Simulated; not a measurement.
# GeH7NO (built from SMILES N.[OH][GeH3]): a barrier at many levels of theory

How high is the barrier of this step (Ge1–N7 formed, O2–H6 formed, Ge1–O2 broken, H6–N7 broken), and how far do cheaper methods land from CCSD(T)?

Method: single points in def2-TZVPP on PBE0-D4/def2-TZVP structures; program: unnamed code, Gaussian basis.

Levels: SPW92, PBE-D4, BLYP-D4, r2SCAN-D4, B97M-V, PBE0-D4, B3LYP-D4, r2SCAN0-D4, BHLYP-D4, CAM-B3LYP-D4, wB97X-V, wB97M-V, B2PLYP, PBE-QIDH, RPA on PBE, Hartree-Fock, MP2, CCSD, CCSD(T). The reference is CCSD(T) at the basis limit, from triple and quadruple zeta. Zero-point energies come from PBE0-D4 vibrations.

Correlated methods freeze the cores. Filled d shells of the heavier atoms are correlated. B3LYP uses VWN-RPA correlation. B2PLYP carries no dispersion term here.

23 further runs of the same task are left out: 23 set aside as unsound or not needed.

**1. The three structures**

Charge 0, multiplicity 1. The folders r, ts and p hold the start, the saddle and the end; their coordinates stand in the first inputs.

```csv
pair,r (Å),ts (Å),p (Å)
Ge1–N7,3.054,2.005,1.860
O2–H6,2.210,1.362,0.975
Ge1–O2,1.798,2.166,3.619
H6–N7,1.014,1.152,1.939
```

**2. wB97M-V/def2-TZVPP**

Input file r/in.yaml:

```yaml
crystal:
  periodic: [false, false, false]
  atoms:
    - {symbol: Ge, position_ang: [-0.881850, 0.760039, -0.690056]}
    - {symbol: O, position_ang: [-0.613651, 0.743701, 1.087532]}
    - {symbol: H, position_ang: [-1.371887, -0.615647, -1.151312]}
    - {symbol: H, position_ang: [-1.999392, 1.810343, -0.917530]}
    - {symbol: H, position_ang: [0.396634, 1.212251, -1.401764]}
    - {symbol: H, position_ang: [0.974662, -0.791904, 1.043956]}
    - {symbol: N, position_ang: [1.279277, -1.216447, 0.174679]}
    - {symbol: H, position_ang: [-1.193358, 1.370330, 1.523683]}
    - {symbol: H, position_ang: [1.135220, -2.215371, 0.248927]}
    - {symbol: H, position_ang: [2.274345, -1.057394, 0.081785]}
basis:
  gaussian: {orbitals: def2-TZVPP}
hamiltonian: {xc: {name: wB97M-V}}
```

Input file ts/in.yaml:

```yaml
crystal:
  periodic: [false, false, false]
  atoms:
    - {symbol: Ge, position_ang: [-0.429240, 0.336778, -0.791016]}
    - {symbol: O, position_ang: [0.045804, 1.074662, 1.189734]}
    - {symbol: H, position_ang: [-0.512260, -0.603808, -2.060223]}
    - {symbol: H, position_ang: [-1.910837, 0.432189, -0.382767]}
    - {symbol: H, position_ang: [0.334503, 1.558217, -1.311654]}
    - {symbol: H, position_ang: [0.549745, -0.186909, 1.088815]}
    - {symbol: N, position_ang: [0.697315, -0.957461, 0.245348]}
    - {symbol: H, position_ang: [-0.698765, 1.283058, 1.756231]}
    - {symbol: H, position_ang: [0.281343, -1.871597, 0.366672]}
    - {symbol: H, position_ang: [1.642391, -1.065230, -0.101240]}
basis:
  gaussian: {orbitals: def2-TZVPP}
hamiltonian: {xc: {name: wB97M-V}}
```

Input file p/in.yaml:

```yaml
crystal:
  periodic: [false, false, false]
  atoms:
    - {symbol: Ge, position_ang: [-0.420214, -0.015085, -1.316854]}
    - {symbol: O, position_ang: [0.290328, 1.325819, 1.968564]}
    - {symbol: H, position_ang: [-0.430742, -0.861166, -2.608737]}
    - {symbol: H, position_ang: [-1.858774, 0.183748, -0.824705]}
    - {symbol: H, position_ang: [0.290243, 1.317188, -1.569593]}
    - {symbol: H, position_ang: [0.376673, 0.503274, 1.451855]}
    - {symbol: N, position_ang: [0.496088, -0.851200, 0.069498]}
    - {symbol: H, position_ang: [-0.345720, 1.129135, 2.658058]}
    - {symbol: H, position_ang: [0.119994, -1.762361, 0.299275]}
    - {symbol: H, position_ang: [1.482124, -0.969451, -0.127462]}
basis:
  gaussian: {orbitals: def2-TZVPP}
hamiltonian: {xc: {name: wB97M-V}}
```

No record of the launch command was kept for these runs.

Further steps of the session: CCSD(T)/def2-TZVPP; MP2/def2-QZVPP; Vibrations of the start structure; Vibrations of the end structure.

**Question.** What will these runs give? Wanted: barrier, CCSD(T)/CBS; reverse barrier, CCSD(T)/CBS; step energy, CCSD(T)/CBS; barrier with zero-point energy; step energy with zero-point energy; imaginary mode at the saddle; largest T1 diagnostic.

The runs gave:

| quantity | value |
| --- | --- |
| barrier, CCSD(T)/CBS | 31.3 kcal/mol |
| reverse barrier, CCSD(T)/CBS | 28.7 kcal/mol |
| step energy, CCSD(T)/CBS | +2.6 kcal/mol |
| barrier with zero-point energy | 30.2 kcal/mol |
| step energy with zero-point energy | +2.6 kcal/mol |
| imaginary mode at the saddle | 708i cm⁻¹ |
| largest T1 diagnostic | 0.012 |

B97M-V is the best functional here (+0.1 kcal/mol from CCSD(T)/CBS); SPW92 is the worst (-13.6 kcal/mol). Mean unsigned error by rung: LDA 13.6, GGA 5.3, meta-GGA 2.2, hybrid 2.4, range-separated hybrid 1.0, double hybrid 1.3 kcal/mol. PBE-D4 gives a barrier 7.0 kcal/mol too low, outside chemical accuracy (1 kcal/mol). The barrier rises with the share of exact exchange, from BLYP-D4 through B3LYP-D4 to BHLYP-D4 (-3.6, -1.5, +2.1 kcal/mol). Hartree-Fock, with no correlation, is off by +11.5 kcal/mol. Zero-point motion lowers the barrier by 1.2 kcal/mol.

Cost: 135 of the runs behind this (inputs of 3 to 10 atoms) took 0.1 to 78 s of wall time each (median 1.6 s), on 4 threads (processor not recorded). Of these: BLYP-D4/def2-TZVPP (7 runs, 3 to 10 atoms), 0.15 to 1.4 s each; B3LYP-D4/def2-TZVPP (7 runs, 3 to 10 atoms), 0.15 to 2 s each; r2SCAN-D4/def2-TZVPP (7 runs, 3 to 10 atoms), 0.4 to 2.8 s each; B97M-V/def2-TZVPP (7 runs, 3 to 10 atoms), 0.4 to 5.5 s each; CCSD(T)/def2-TZVPP (7 runs, 3 to 10 atoms), 0.2 to 78 s each; PBE0-D4/def2-TZVP (2 runs, 10 atoms), 30 to 33 s each. The times give a sense of scale, and aren't a controlled comparison. The program was a development build.
